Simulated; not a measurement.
# GaN: what a guessed cell relaxes into, part 4 of 4

Aim: relax a trial structure of GaN and see where it ends.

DFT PBE, scalar-relativistic, plane waves, PAW. Earlier steps stand in the parts before.

## (7) Relaxation on the finer mesh

The end of the coarse run is made exact in the group found at a tolerance of 0.06 Å and reduced to its primitive cell.

input.yaml reads:

```yaml
crystal:
  lattice:
    - [3.6904920616, 0.0, 0.0]
    - [0.0, 3.6904920616, 0.0]
    - [0.0, 0.0, 6.5828348927]
  atoms:
    - { symbol: Ga, position: [0.5, 0.5, 0.098182174] }
    - { symbol: Ga, position: [0.0, 0.0, 0.5470344965] }
    - { symbol: Ga, position: [0.5, 0.5, 0.7035485662] }
    - { symbol: "N", position: [0.0, 0.0, 0.251075297] }
    - { symbol: "N", position: [0.0, 0.5, 0.1975034681] }
    - { symbol: "N", position: [0.5, 0.0, 0.1975034681] }
basis:
  ecutwfc: 420
kpoints:
  mp_grid: { grid: [10, 10, 6] }
hamiltonian:
  xc: pbe
scf:
  occupations: { method: gaussian, width: 0.1 }
output:
  forces: true
  stress: true
  eigenvalues: true
  write_density: true
  write_potential: true
  elf: true
  volumetric_format: npy
relax:
  adjacent_minimum: "off"
  f_tol: 0.01
  max_steps: 80
  cell: { stress_tol: 0.05 }
```

Launch:

```bash
> dft run input.yaml --threads 1 --pin off --max-ram 2560MiB --backend cpu --events-out ev --progress --plain --runs-dir out
```

The program printed:

```text
Warning: RAYON_NUM_THREADS=1 ignored (pool sized by the plan → 1); use --threads N
[... 9 set-up lines as earlier in the session ...]
Crystal: 6 atoms, lattice volume = 89.656 Å³
Basis set: ecut = 420 eV, 1751 PW (Γ), exchange–correlation on 50×50×90 points (8 copies of the dense FFT grid, shifted against one another)
Bands: 33, of which v1, the nominal top of the filled ones, is band 27 counted from 1 (26 counted from 0)
[... 1 set-up line as earlier in the session ...]
Space group: P4mm (ITA 99), of the structure as read, at distance tolerance 4.5e-5 Å
k-points: 84 of 600 (time reversal used)
[... 8 set-up lines as earlier in the session ...]
SCF iter   1: F=—  HF=-12493.952169 eV  |F-HF|=—  |Δ(HF+E_count)|=         —  Δρ=1.05e-2  dr2=1.82e-1  ethr=1.77e-3  ⟨swp⟩=5.6  Hψ=10137  notcnv=0
preconditioner: auto → LDOS  [metal: Δε(μ)=0.011 eV  Ē_g=13.872 eV  σ=0.100 eV  W_gap=0.06  n_scr=20 (ndim 8)  ℏωp=28.8 eV  f_vac=0.050  D(μ)=2.28/eV (n_scr^D=16)  β→1.0]
SCF iter   2: F=—  HF=-12493.928986 eV  |F-HF|=—  |Δ(HF+E_count)|=   2.32e-2  Δρ=3.60e-3  dr2=1.15e-2  ethr=3.36e-4  ⟨swp⟩=2.0  Hψ=3819  notcnv=0  defer=93
SCF iter   3: F=—  HF=-12493.927758 eV  |F-HF|=—  |Δ(HF+E_count)|=   1.23e-3  Δρ=9.76e-4  dr2=7.82e-4  ethr=2.13e-5  ⟨swp⟩=2.9  Hψ=4949  notcnv=0  defer=93
SCF iter   4: F=—  HF=-12493.927569 eV  |F-HF|=—  |Δ(HF+E_count)|=   1.89e-4  Δρ=2.79e-4  dr2=4.43e-5  ethr=1.45e-6  ⟨swp⟩=2.0  Hψ=4855  notcnv=0  defer=93
SCF iter   5: F=—  HF=-12493.927482 eV  |F-HF|=—  |Δ(HF+E_count)|=   8.68e-5  Δρ=7.23e-5  dr2=5.28e-6  ethr=8.20e-8  ⟨swp⟩=2.0  Hψ=4931  notcnv=0  defer=93
SCF iter   6: F=—  HF=-12493.927483 eV  |F-HF|=—  |Δ(HF+E_count)|=   7.28e-7  Δρ=1.92e-5  dr2=3.68e-7  ethr=9.79e-9  ⟨swp⟩=2.0  Hψ=4272  notcnv=0  defer=93
SCF iter   7: F=-12493.927483 eV  HF=-12493.927483 eV  |F-HF|=2.20e-8  |Δ(HF+E_count)|=   1.84e-7  Δρ=6.24e-6  dr2=2.46e-8  ethr=1.85e-10  ⟨swp⟩=11.8  Hψ=19732  notcnv=0
SCF 1 converged in 7 iterations: F = -12493.927483 eV  dr2 = 2.46e-8
relax step   1: F+E_penalty+E_count = -12493.92748330 eV  Δ(F+E_penalty+E_count) = +0.000e0 eV  max|allowed force component| = 2.315e-1 eV/Å  Δτ_max = 0.0000 Å  P = +0.096 GPa  Ω = 89.656 Å³  (7 SCF iters, dr2 threshold 1.00e-7 eV, accepted)
Crystal: 6 atoms, lattice volume = 89.961 Å³
Basis set: ecut = 420 eV, 1759 PW (Γ), exchange–correlation on 50×50×90 points (8 copies of the dense FFT grid, shifted against one another)
[... 2 set-up lines as earlier in the session ...]
iter 1 solved again at ethr=4.05e-5 eV; its pass at ethr=3.10e-3 eV (dr2=2.19e-2 eV) is discarded
SCF iter   1: F=—  HF=-12493.942712 eV  |F-HF|=—  |Δ(HF+E_count)|=         —  Δρ=3.82e-3  dr2=2.15e-2  ethr=4.05e-5  ⟨swp⟩=1.0  Hψ=12848  notcnv=0
preconditioner: auto → LDOS  [metal: Δε(μ)=0.003 eV  Ē_g=13.858 eV  σ=0.100 eV  W_gap=0.02  n_scr=20 (ndim 8)  ℏωp=28.8 eV  f_vac=0.047  D(μ)=2.02/eV (n_scr^D=16)  β→1.0]
SCF iter   2: F=—  HF=-12493.940859 eV  |F-HF|=—  |Δ(HF+E_count)|=   1.85e-3  Δρ=1.84e-3  dr2=4.60e-3  ethr=3.98e-5  ⟨swp⟩=2.0  Hψ=4085  notcnv=0  defer=1
SCF iter   3: F=—  HF=-12493.940009 eV  |F-HF|=—  |Δ(HF+E_count)|=   8.50e-4  Δρ=4.68e-4  dr2=2.68e-4  ethr=8.53e-6  ⟨swp⟩=2.0  Hψ=4515  notcnv=0  defer=1
SCF iter   4: F=—  HF=-12493.939893 eV  |F-HF|=—  |Δ(HF+E_count)|=   1.16e-4  Δρ=1.75e-4  dr2=3.43e-5  ethr=4.96e-7  ⟨swp⟩=2.0  Hψ=4963  notcnv=0  defer=1
SCF iter   5: F=—  HF=-12493.939881 eV  |F-HF|=—  |Δ(HF+E_count)|=   1.22e-5  Δρ=4.20e-5  dr2=1.76e-6  ethr=6.36e-8  ⟨swp⟩=2.0  Hψ=4913  notcnv=0  defer=1
SCF iter   6: F=-12493.939881 eV  HF=-12493.939881 eV  |F-HF|=8.23e-9  |Δ(HF+E_count)|=   3.47e-7  Δρ=1.35e-5  dr2=1.30e-7  ethr=1.11e-9  ⟨swp⟩=9.6  Hψ=20109  notcnv=0
SCF 2 converged in 6 iterations: F = -12493.939881 eV  dr2 = 1.30e-7
  Residual-converged pass: ⟨swp⟩=1.1  Hψ=3113  notcnv=0  max |occ|·‖R‖ = 7.0e-9 eV (tolerance 1.0e-8 eV)  dr2=1.30e-7  dr2_onsite=2.20e-8  max |Δocc| = 4.3e-11
relax step   2: F+E_penalty+E_count = -12493.93988092 eV  Δ(F+E_penalty+E_count) = -1.240e-2 eV  max|allowed force component| = 1.439e-1 eV/Å  Δτ_max = 0.0222 Å  P = -0.104 GPa  Ω = 89.961 Å³  energy of the carried Pulay correction = -6.394e-4 eV  (6 SCF iters, dr2 threshold 6.00e-7 eV, accepted)
Crystal: 6 atoms, lattice volume = 91.265 Å³
Basis set: ecut = 420 eV, 1775 PW (Γ), exchange–correlation on 50×50×90 points (8 copies of the dense FFT grid, shifted against one another)
iter 1 solved again at ethr=1.58e-3 eV; its pass at ethr=3.10e-3 eV (dr2=8.54e-1 eV) is discarded
SCF iter   1: F=—  HF=-12494.042607 eV  |F-HF|=—  |Δ(HF+E_count)|=         —  Δρ=2.05e-2  dr2=8.52e-1  ethr=1.58e-3  ⟨swp⟩=1.0  Hψ=14797  notcnv=0
preconditioner: auto → LDOS  [metal: Δε(μ)=0.047 eV  Ē_g=13.785 eV  σ=0.100 eV  W_gap=0.26  n_scr=20 (ndim 8)  ℏωp=28.6 eV  f_vac=0.057  D(μ)=2.41/eV (n_scr^D=16)  β→1.0]
SCF iter   2: F=—  HF=-12493.969868 eV  |F-HF|=—  |Δ(HF+E_count)|=   7.27e-2  Δρ=9.74e-3  dr2=1.21e-1  ethr=1.58e-3  ⟨swp⟩=2.9  Hψ=4923  notcnv=0  defer=4
SCF iter   3: F=—  HF=-12493.944381 eV  |F-HF|=—  |Δ(HF+E_count)|=   2.55e-2  Δρ=2.67e-3  dr2=1.05e-2  ethr=2.25e-4  ⟨swp⟩=2.0  Hψ=5951  notcnv=0  defer=92
SCF iter   4: F=—  HF=-12493.941034 eV  |F-HF|=—  |Δ(HF+E_count)|=   3.35e-3  Δρ=9.91e-4  dr2=1.20e-3  ethr=1.95e-5  ⟨swp⟩=2.0  Hψ=4872  notcnv=0  defer=92
SCF iter   5: F=—  HF=-12493.940605 eV  |F-HF|=—  |Δ(HF+E_count)|=   4.30e-4  Δρ=2.24e-4  dr2=5.63e-5  ethr=2.21e-6  ⟨swp⟩=2.0  Hψ=4918  notcnv=0  defer=92
SCF iter   6: F=—  HF=-12493.940744 eV  |F-HF|=—  |Δ(HF+E_count)|=   1.39e-4  Δρ=6.88e-5  dr2=2.87e-6  ethr=1.04e-7  ⟨swp⟩=2.6  Hψ=4747  notcnv=0  defer=92
SCF iter   7: F=—  HF=-12493.940746 eV  |F-HF|=—  |Δ(HF+E_count)|=   1.85e-6  Δρ=2.71e-5  dr2=3.97e-7  ethr=1.11e-9  ⟨swp⟩=15.0  Hψ=28339  notcnv=0
SCF iter   8: F=-12493.940746 eV  HF=-12493.940746 eV  |F-HF|=1.10e-8  |Δ(HF+E_count)|=   1.83e-7  Δρ=8.34e-6  dr2=4.58e-8  ethr=7.35e-10  ⟨swp⟩=10.6  Hψ=25439  notcnv=0
SCF 3 converged in 8 iterations: F = -12493.940746 eV  dr2 = 4.58e-8
  Residual-converged pass: ⟨swp⟩=1.2  Hψ=3127  notcnv=0  max |occ|·‖R‖ = 7.1e-9 eV (tolerance 1.0e-8 eV)  dr2=4.58e-8  dr2_onsite=1.53e-8  max |Δocc| = 2.2e-11
relax step   3: F+E_penalty+E_count = -12493.94074554 eV  Δ(F+E_penalty+E_count) = -8.646e-4 eV  max|allowed force component| = 8.514e-1 eV/Å  Δτ_max = 0.1016 Å  P = -0.967 GPa  Ω = 91.265 Å³  energy of the carried Pulay correction = -3.356e-3 eV  (8 SCF iters, dr2 threshold 6.00e-7 eV, accepted)
[... from here on, the SCF cycles and remarks between the steps are left out ...]
relax step   4: F+E_penalty+E_count = -12494.03833128 eV  Δ(F+E_penalty+E_count) = -9.759e-2 eV  max|allowed force component| = 4.582e-1 eV/Å  Δτ_max = 0.0631 Å  P = -1.108 GPa  Ω = 90.375 Å³  energy of the carried Pulay correction = -1.506e-3 eV  (7 SCF iters, dr2 threshold 6.00e-7 eV, accepted)
relax step   5: F+E_penalty+E_count = -12493.95199993 eV  Δ(F+E_penalty+E_count) = +8.633e-2 eV  max|allowed force component| = 8.407e-1 eV/Å  Δτ_max = 0.1235 Å  P = -1.140 GPa  Ω = 88.276 Å³  energy of the carried Pulay correction = +2.928e-3 eV  (9 SCF iters, dr2 threshold 6.00e-7 eV, rejected (line search))
relax step   6: F+E_penalty+E_count = -12494.07029386 eV  Δ(F+E_penalty+E_count) = -3.196e-2 eV  max|allowed force component| = 2.011e-1 eV/Å  Δτ_max = 0.0496 Å  P = +0.433 GPa  Ω = 87.720 Å³  energy of the carried Pulay correction = +4.121e-3 eV  (11 SCF iters, accepted)
relax step   7: F+E_penalty+E_count = -12494.07388344 eV  Δ(F+E_penalty+E_count) = -3.590e-3 eV  max|allowed force component| = 8.177e-2 eV/Å  Δτ_max = 0.0299 Å  P = -0.013 GPa  Ω = 87.522 Å³  energy of the carried Pulay correction = +4.547e-3 eV  (7 SCF iters, dr2 threshold 6.00e-7 eV, accepted)
relax step   8: F+E_penalty+E_count = -12494.07420890 eV  Δ(F+E_penalty+E_count) = -3.255e-4 eV  max|allowed force component| = 6.292e-3 eV/Å  Δτ_max = 0.0103 Å  P = -0.009 GPa  Ω = 87.758 Å³  energy of the carried Pulay correction = +4.039e-3 eV  (6 SCF iters, dr2 threshold 4.18e-7 eV, accepted)
relax step   9: F+E_penalty+E_count = -12494.09309941 eV  Δ(F+E_penalty+E_count) = -1.889e-2 eV  max|allowed force component| = 1.757e-2 eV/Å  Δτ_max = 0.0000 Å  P = +0.240 GPa  Ω = 87.758 Å³  stress off target by 9.46e-1 GPa  SCF on the basis re-selected at this cell (its energy is not comparable with the rows above)  (9 SCF iters)
relax step  10: F+E_penalty+E_count = -12494.09392077 eV  Δ(F+E_penalty+E_count) = -8.214e-4 eV  max|allowed force component| = 3.418e-2 eV/Å  Δτ_max = 0.0085 Å  P = -0.063 GPa  Ω = 88.093 Å³  energy of the carried Pulay correction = -9.921e-4 eV  (5 SCF iters, dr2 threshold 6.00e-7 eV, accepted)
relax step  11: F+E_penalty+E_count = -12494.09437692 eV  Δ(F+E_penalty+E_count) = -4.562e-4 eV  max|allowed force component| = 1.598e-3 eV/Å  Δτ_max = 0.0025 Å  P = -0.007 GPa  Ω = 88.046 Å³  energy of the carried Pulay correction = -8.219e-4 eV  (5 SCF iters, dr2 threshold 1.66e-7 eV, accepted)
iter 1 solved again at ethr=3.88e-8 eV; its pass at ethr=3.10e-3 eV (dr2=2.10e-5 eV) is discarded
SCF iter   1: F=—  HF=-12494.094843 eV  |F-HF|=—  |Δ(HF+E_count)|=         —  Δρ=1.74e-4  dr2=1.04e-6  ethr=3.88e-8  ⟨swp⟩=3.4  Hψ=17779  notcnv=0
preconditioner: auto → LDOS  [metal: Δε(μ)=0.014 eV  Ē_g=13.967 eV  σ=0.100 eV  W_gap=0.08  n_scr=24 (ndim 8)  ℏωp=29.1 eV  f_vac=0.052  D(μ)=2.57/eV (n_scr^D=16)  β→1.0]
SCF iter   2: F=—  HF=-12494.095269 eV  |F-HF|=—  |Δ(HF+E_count)|=   4.27e-4  Δρ=1.05e-5  dr2=1.04e-7  ethr=1.92e-9  ⟨swp⟩=2.1  Hψ=5057  notcnv=0
SCF iter   3: F=—  HF=-12494.095269 eV  |F-HF|=—  |Δ(HF+E_count)|=   8.91e-9  Δρ=4.50e-6  dr2=1.37e-8  ethr=1.92e-10  ⟨swp⟩=2.0  Hψ=5044  notcnv=0
SCF iter   4: F=—  HF=-12494.095269 eV  |F-HF|=—  |Δ(HF+E_count)|=   1.02e-8  Δρ=1.87e-6  dr2=2.44e-9  ethr=2.54e-11  ⟨swp⟩=2.0  Hψ=4956  notcnv=0
SCF iter   5: F=—  HF=-12494.095269 eV  |F-HF|=—  |Δ(HF+E_count)|=  5.75e-10  Δρ=6.03e-7  dr2=3.76e-10  ethr=4.51e-12  ⟨swp⟩=2.0  Hψ=4887  notcnv=0
SCF iter   6: F=-12494.095269 eV  HF=-12494.095269 eV  |F-HF|=9.82e-11  |Δ(HF+E_count)|=  1.86e-10  Δρ=2.49e-7  dr2=5.65e-11  ethr=1.00e-12  ⟨swp⟩=6.0  Hψ=13038  notcnv=0
SCF 12 converged in 6 iterations: F = -12494.095269 eV  dr2 = 5.65e-11
relax step  12: F+E_penalty+E_count = -12494.09526948 eV  Δ(F+E_penalty+E_count) = -8.926e-4 eV  max|allowed force component| = 1.296e-3 eV/Å  Δτ_max = 0.0000 Å  P = +0.007 GPa  Ω = 88.046 Å³  stress off target by 3.05e-2 GPa  SCF on the basis re-selected at this cell (its energy is not comparable with the rows above)  (6 SCF iters)
basis re-selected at this cell: Δ(F+E_penalty+E_count) = -8.926e-4 eV, ΔP = +0.014 GPa vs the last step (what re-selecting the basis moved, of the pressure what is left beyond the Pulay correction that the steps carried, after the strain that the cell walked since its last selection, with what the two solves' SCF thresholds leave and, on support functions, any second-order correction that the steps lacked; it is no measure of the basis error at this ecutwfc). This SCF's stress stands 3.05e-2 GPa from its target on what of the cell is left free (relax.cell.stress_tol is 5.00e-2 GPa) and its largest allowed force component is 1.30e-3 eV/Å (relax.f_tol is 1.00e-2 eV/Å): within both
SCF converged after 6 iterations
Free energy (F): -12494.095269 eV
Harris-Foulkes:  -12494.095269 eV  (|F-HF|=9.82e-11)
Internal energy: -12494.082416 eV  (E = F + TS)
E sigma→0 (E₀):  -12494.088843 eV
Entropy (-TS):   -0.012853 eV (-2.142 meV/atom)
Fermi energy:    7.498078 eV
--- Per-component energies (eV) ---
  E_band       = -183.268356
  E_kinetic    = 719.406152
  E_local      = -6644.957003  (includes V_loc(G=0)·N_el)
  E_nonlocal   = 1413.151876
  E_hartree    = 3004.298993
  E_xc         = -382.455321
  E_vxc        = -396.185320  (∫ρ·V_xc dr)
  E_paw        = -6342.547998  (= ΣΔE_a)
  E_vpaw       = -1283.282075  (= ΣTr[D̂ρ^β])
  E_aug_tail   = 0.000002  (compensation charges beyond the density's cutoff)
  E_ewald      = -4260.979117
  E_smearing   = -0.012853  (= −TS)
  E_closure    = -0.000000  (closes the sum)
  Σ components = -12494.095269   (vs F -12494.095269, Δ=0.00e0)
--- Forces (eV/Å), atoms counted from 1 ---
  atom   1  Ga     0.00000000     0.00000000     0.00029789
  atom   2  Ga    -0.00000000     0.00000000    -0.00045450
  atom   3  Ga     0.00000000    -0.00000000     0.00006982
  atom   4  N      0.00000000    -0.00000000     0.00129557
  atom   5  N     -0.00000000    -0.00000000    -0.00060541
  atom   6  N      0.00000000     0.00000000    -0.00060541
  max |Σ_I F_I| component: 2.04e-6 eV/Å
--- Stress (GPa, compression-positive) ---
       -0.004450      -0.000000      -0.000000
       -0.000000      -0.004450       0.000000
       -0.000000       0.000000       0.030529
  P = ⅓ Tr σ = 0.0072 GPa (0.072 kbar)
--- Band table (eV; the first three rows and the last of 84) ---
  k-point 0: bands = ["-11.3444", "-7.3630", "-7.3269", "-7.3224", "-7.2124", "-7.1849", "-7.1849", "-7.1221", "-7.0901", "-7.0404", "-7.0404", "-7.0047", "-6.4974", "-6.4974", "-6.4171", "-6.3299", "-3.8489", "-3.5122", "-1.4968", "0.3664", "0.3664", "2.5140", "4.5367", "6.1257", "6.1737", "6.1737", "6.8321", "10.0970", "10.0970", "10.7579", "12.0373", "12.0554", "12.0554"]
  k-point 1: bands = ["-11.3440", "-7.3621", "-7.3269", "-7.3233", "-7.2143", "-7.1853", "-7.1853", "-7.1205", "-7.0891", "-7.0396", "-7.0396", "-7.0047", "-6.4977", "-6.4977", "-6.4179", "-6.3299", "-3.8823", "-3.5122", "-1.4049", "0.3671", "0.3671", "2.4690", "4.2545", "6.1709", "6.1709", "6.4660", "6.8311", "10.0604", "10.0604", "10.7337", "12.0676", "12.1576", "12.1576"]
  k-point 2: bands = ["-11.3432", "-7.3603", "-7.3269", "-7.3251", "-7.2180", "-7.1863", "-7.1863", "-7.1173", "-7.0872", "-7.0381", "-7.0381", "-7.0047", "-6.4985", "-6.4985", "-6.4195", "-6.3299", "-3.9445", "-3.5122", "-1.2154", "0.3686", "0.3686", "2.3528", "3.8761", "6.1654", "6.1654", "6.8302", "6.9858", "9.9941", "9.9941", "10.7029", "12.0771", "12.3691", "12.3691"]
  k-point 83: bands = ["-8.6080", "-7.8171", "-7.8171", "-7.2870", "-7.2027", "-7.2027", "-7.1943", "-7.1665", "-7.0908", "-7.0749", "-7.0500", "-7.0500", "-6.9379", "-6.4301", "-6.3185", "-6.2480", "-5.5983", "-5.5983", "-0.5705", "1.5761", "3.2064", "3.2064", "3.4607", "5.7254", "5.8619", "5.8619", "7.8034", "8.3665", "8.7208", "9.6821", "9.6821", "10.6250", "11.4774"]
--- Relaxed structure (10 steps of the walk, 9 accepted, 2 SCFs on fresh bases) ---
  F+E_penalty+E_count = -12494.09526948 eV   max|allowed force component| = 1.296e-3 eV/Å   (the final SCF, on the basis selected at the relaxed cell)
  cell:  # Å, volume = 88.0461 Å³
    - [3.482238985771392, 3.1761006179661546e-34, 8.41666663761031e-33]
    - [3.1761006179661546e-34, 3.482238985771392, 0.0]
    - [1.5013045929236944e-32, 0.0, 7.260938721111684]
  atoms:
    - { symbol: Ga, position: [0.49999999999999994, 0.49999999999999994, 0.063726500324436] }
    - { symbol: Ga, position: [5.4643367666835566e-33, 9.883310571778616e-83, 0.5452240694421396] }
    - { symbol: Ga, position: [0.49999999999999994, 0.49999999999999994, 0.7186544523391584] }
    - { symbol: N, position: [1.2926972573789794e-32, 4.941655285889308e-83, 0.2733336925750452] }
    - { symbol: N, position: [2.464278892830272e-32, 0.49999999999999994, 0.1969543776096104] }
    - { symbol: N, position: [0.49999999999999994, 7.744824069780303e-68, 0.1969543776096104] }
```

It took 12 min on 1 thread of Arm Neoverse N1, shared host; peak memory 0.52 GiB.

Relaxation path:

| step | energy from step 1 (eV/cell) | largest force component (eV/Å) | pressure (GPa) | volume (Å³) |
| --- | --- | --- | --- | --- |
| 1 | 0.0000 | 0.2315 | 0.10 | 89.66 |
| 2 | -0.0124 | 0.1439 | -0.10 | 89.96 |
| 3 | -0.0133 | 0.8514 | -0.97 | 91.26 |
| 4 | -0.1108 | 0.4582 | -1.11 | 90.37 |
| 5 | -0.0245 | 0.8407 | -1.14 | 88.28 |
| 6 | -0.1428 | 0.2011 | 0.43 | 87.72 |
| 7 | -0.1464 | 0.0818 | -0.01 | 87.52 |
| 8 | -0.1467 | 0.0063 | -0.01 | 87.76 |
| 9 | -0.1656 | 0.0176 | 0.24 | 87.76 |
| 10 | -0.1664 | 0.0342 | -0.06 | 88.09 |
| 11 | -0.1669 | 0.0016 | -0.01 | 88.05 |
| 12 | -0.1678 | 0.0013 | 0.01 | 88.05 |

Step 1 is the start. Steps 9, 12 each repeat the geometry before them on a plane-wave basis chosen anew, so the energy can jump there without any move. Step 5 was tried and not accepted.

|  | before | after | change |
| --- | --- | --- | --- |
| a (Å) | 3.690 | 3.482 | -5.6 % |
| b (Å) | 3.690 | 3.482 | -5.6 % |
| c (Å) | 6.583 | 7.261 | +10.3 % |
| volume (Å³/atom) | 14.94 | 14.67 | -1.8 % |
| shortest distance (Å) | 1.879 | 1.827 | -2.7 % |
| space group (0.01 Å) | P4mm | P4mm | same |

Forces and stress were held to the start's 8 operations: a distortion of lower symmetry was not tested.

Density in a lattice plane of the grid's cell (edges 3.48 and 7.26 Å, at 0.000 of the third edge), which holds Ga and N.

Ten even steps from '0' (0.02 e/Å³) to '9' (47.14 e/Å³):
```
000000000000
000000000000
000000000000
000000000000
000000000000
000000000000
000000000000
210000000001
940000000004
310000000001
000000000000
000000000000
000000000000
000000000000
000000000000
000000000000
000000000000
000000000000
000000000000
000000000000
```
Columns run along the first of these edges and rows up along the second, over one cell in 12 and 20 even steps from the bottom left corner. Atoms in the plane (fractional): Ga at (0.00, 0.55), N at (0.00, 0.27), N at (0.50, 0.20).

ELF in the same plane.

Values, 12 rows by 6 columns:
```
0.01 0.02 0.04 0.06 0.04 0.02
0.06 0.05 0.07 0.08 0.07 0.05
0.35 0.28 0.18 0.15 0.18 0.28
0.34 0.36 0.40 0.29 0.40 0.36
0.07 0.20 0.36 0.34 0.36 0.20
0.04 0.19 0.24 0.18 0.24 0.19
0.45 0.33 0.09 0.06 0.09 0.33
0.82 0.76 0.26 0.66 0.26 0.76
0.28 0.77 0.72 0.68 0.72 0.77
0.81 0.39 0.63 0.35 0.63 0.39
0.09 0.06 0.51 0.82 0.51 0.06
0.01 0.02 0.11 0.20 0.11 0.02
```
Columns run along the first of these edges and rows up along the second, over one cell in 6 and 12 even steps from the bottom left corner. Atoms in the plane (fractional): Ga at (0.00, 0.55), N at (0.00, 0.27), N at (0.50, 0.20).

Both are smooth fields of the valence electrons: close to the nuclei they are not physical.

Outside the cores ELF peaks at 0.91 in the shell around N, 0.6 Å from N; 0.86 beside N, off the lines to its neighbours, 0.6 Å from N; 0.74 on the Ga–Ga line, 1.2 Å from Ga.

## (8) Changed: mixing.algorithm broyden, mixing.beta 0.3, mixing.ndim 16

input.yaml reads:

```yaml
crystal:
  lattice:
    - [3.4822389858, 0.0, 0.0]
    - [0.0, 3.4822389858, 0.0]
    - [0.0, 0.0, 7.2609387211]
  atoms:
    - { symbol: Ga, position: [0.5, 0.5, 0.0637265003] }
    - { symbol: Ga, position: [0.0, 0.0, 0.5452240694] }
    - { symbol: Ga, position: [0.5, 0.5, 0.7186544523] }
    - { symbol: "N", position: [0.0, 0.0, 0.2733336926] }
    - { symbol: "N", position: [0.0, 0.5, 0.1969543776] }
    - { symbol: "N", position: [0.5, 0.0, 0.1969543776] }
basis:
  ecutwfc: 420
kpoints:
  mp_grid: { grid: [10, 10, 6] }
hamiltonian:
  xc: pbe
scf:
  occupations: { method: gaussian, width: 0.1 }
  mixing: { algorithm: broyden, beta: 0.3, ndim: 16 }
output:
  forces: true
  eigenvalues: true
  stress: true
```

Launch:

```bash
> dft run input.yaml --threads 1 --pin off --max-ram 2560MiB --backend cpu --events-out ev --progress --plain --runs-dir out
```

The program printed, cut to the lines that bear on the results:

```text
Warning: RAYON_NUM_THREADS=1 ignored (pool sized by the plan → 1); use --threads N
[...]
[... 4 set-up lines as earlier in the session ...]
[...]
Crystal: 6 atoms, lattice volume = 88.046 Å³
[...]
  atom   3  Ga     0.00000000     0.00000000     0.00009558
  atom   4  N     -0.00000000     0.00000000     0.00126792
  atom   5  N      0.00000000     0.00000000    -0.00061689
  atom   6  N      0.00000000     0.00000000    -0.00061689
[...]
--- Stress (GPa, compression-positive) ---
       -0.004513       0.000000      -0.000000
        0.000000      -0.004513       0.000000
       -0.000000       0.000000       0.030293
  P = ⅓ Tr σ = 0.0071 GPa (0.071 kbar)
--- Band table (eV; the first three rows and the last of 84) ---
[...]
```

Run time: 38 s. Hardware: 1 thread of Arm Neoverse N1, shared host; peak memory 0.47 GiB.

```tsv
run	ending	energy change	pressure (GPa)	gap (eV)	force (eV/Å)	cycles	time
step 7	converged	0	0.0	0.00	0.00	-	12 min
variant	converged	0.0 meV/atom	0.0	0.00	0.00	9	38 s
```

With the changed mixing the energy agrees within 0.5 meV/atom.

## (9) What came out

The summary covers parts 1 to 4. Changes of volume or cell count from the first structure of part 1.

| quantity | value |
| --- | --- |
| symmetry at the end (tolerance 0.05 Å) | space group P4mm (No. 99) |
| conventional cell | a = 3.482 Å, b = 3.482 Å, c = 7.261 Å, α = 90.00°, β = 90.00°, γ = 90.00° |
| volume | 14.67 Å³/atom |
| energy over the elements (uncorrected; H, N, O, F and Cl as molecules) | +1.17 eV/atom |
| gap on the mesh | none (metal) |

**Reading.** The space group P4mm (No. 99) is kept, and the volume per atom grows by 6.3 % from the first guess. The formation energy is positive, so the separate elements lie lower. No finished test with a distortion of lower symmetry is shown, so the end may be a saddle point. Some metallic runs here have no spin polarisation while others do; where cell and settings agree, the difference is what magnetism gains. Other magnetic orders were not searched.
